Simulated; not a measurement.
# NiO: the cost of one run

Computed with an electronic-structure code (reference: DFT PBE+U, plane waves, PAW, scalar-relativistic, collinear spin, unless a step's input says otherwise).

## (1) The system as given

It takes space group Fm-3m (No. 225, cubic). Conventional cell: a = 4.109 Å, b = 4.109 Å, c = 4.109 Å, α = 90.00°, β = 90.00°, γ = 90.00°. Ni (site symmetry m-3m) has 6 O at 2.05 Å as nearest neighbours. O (site symmetry m-3m) has 6 Ni at 2.05 Å as nearest neighbours.

As a file:

```
CELL_PARAMETERS angstrom
2.05436 2.05436 0.00000
-2.05436 2.05436 0.00000
0.00000 0.00000 4.10871
ATOMIC_POSITIONS crystal
Ni 0.00000 0.00000 0.00000
Ni 0.50000 0.50000 0.50000
O 0.00000 0.00000 0.50000
O 0.50000 0.50000 0.00000
```

## (2) Reference

Contents of input.yaml:

```yaml
crystal:
  lattice:
    - [2.05435733, 2.05435733, 0.0]
    - [-2.05435733, 2.05435733, 0.0]
    - [0.0, 0.0, 4.10871467]
  atoms:
    - { symbol: Ni, position: [0.0, 0.0, 0.0], spin: 1.7 }
    - { symbol: Ni, position: [0.5, 0.5, 0.5], spin: 1.7 }
    - { symbol: O, position: [0.0, 0.0, 0.5] }
    - { symbol: O, position: [0.5, 0.5, 0.0] }
kpoints:
  mp_grid: { grid: [6, 6, 5], shift: [0, 0, 0] }
magnetization:
  spin_polarized: true
scf:
  occupations: { method: gaussian, width: 0.0441 }
hamiltonian:
  pseudopotentials: { kind: paw }
  xc: pbe
  hubbard:
    projectors: all-electron-ortho-atomic
    sites: [{ species: Ni, l: d, u_eff: 5.08 }]
basis:
  ecutwfc: 420
output:
  forces: true
  stress: true
  eigenvalues: true
  write_density: true
  write_potential: true
  elf: true
  volumetric_format: npy
```

Command:

```console
> dft run input.yaml --threads 1 --pin off --max-ram 2560MiB --backend cpu --events-out ev --progress --plain --runs-dir out
```

What time and memory should one allow on 1 thread of Intel Xeon 6975P-C (Granite Rapids), shared host?

About 6 s, with a peak of 0.57 GiB.
